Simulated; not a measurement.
# ScPb: the cost of one run

Method: DFT PBE, scalar-relativistic, plane waves, PAW.

## 1. The structure to begin with

The structure is cubic, space group Fm-3m (No. 225). The conventional cell has a = 4.686 Å, b = 4.686 Å, c = 4.686 Å, α = 90.00°, β = 90.00°, γ = 90.00°. Sc (site symmetry m-3m) has 6 C at 2.34 Å as nearest neighbours. C (site symmetry m-3m) is surrounded by 6 Sc at 2.34 Å.

As a file:

```cif
data_structure
_symmetry_space_group_name_H-M 'Fm-3m'
_symmetry_Int_Tables_number 225
_cell_length_a 4.6857
_cell_length_b 4.6857
_cell_length_c 4.6857
_cell_angle_alpha 90.000
_cell_angle_beta 90.000
_cell_angle_gamma 90.000
_cell_volume 102.88
loop_
_atom_site_label
_atom_site_type_symbol
_atom_site_symmetry_multiplicity
_atom_site_Wyckoff_symbol
_atom_site_fract_x
_atom_site_fract_y
_atom_site_fract_z
_atom_site_occupancy
Sc1 Sc 4 b 0.50000 0.50000 0.50000 1
C1 C 4 a 0.00000 0.00000 0.00000 1
```

The structure comes from the Materials Project (structure only).

## 2. One element swapped, cell strained: C → Pb, first probe

Against the listed cell: Pb takes all sites of C, and lengths are scaled by 1.171 as a first guess of the size; strain xx, yy, zz, yz, xz, xy = -1.7, -1.7, -1.7, +0.0, +0.0, +0.0 %.

Input file input.yaml:

```yaml
crystal:
  lattice:
    - [0.0, 2.6968228242, 2.6968228242]
    - [2.6968228242, 0.0, 2.6968228242]
    - [2.6968228242, 2.6968228242, 0.0]
  atoms:
    - { symbol: Sc, position: [0.0, 0.0, 0.0] }
    - { symbol: Pb, position: [0.5, 0.5, 0.5] }
basis:
  ecutwfc: 420
kpoints:
  mp_grid: { grid: [6, 6, 6] }
hamiltonian:
  xc: pbe
scf:
  occupations: { method: gaussian, width: 0.1 }
output:
  forces: true
  stress: true
  eigenvalues: true
```

Q: Estimate wall time and peak memory on 1 thread of an Arm CPU, shared host.

About 1.1 s, with a peak of 0.29 GiB.
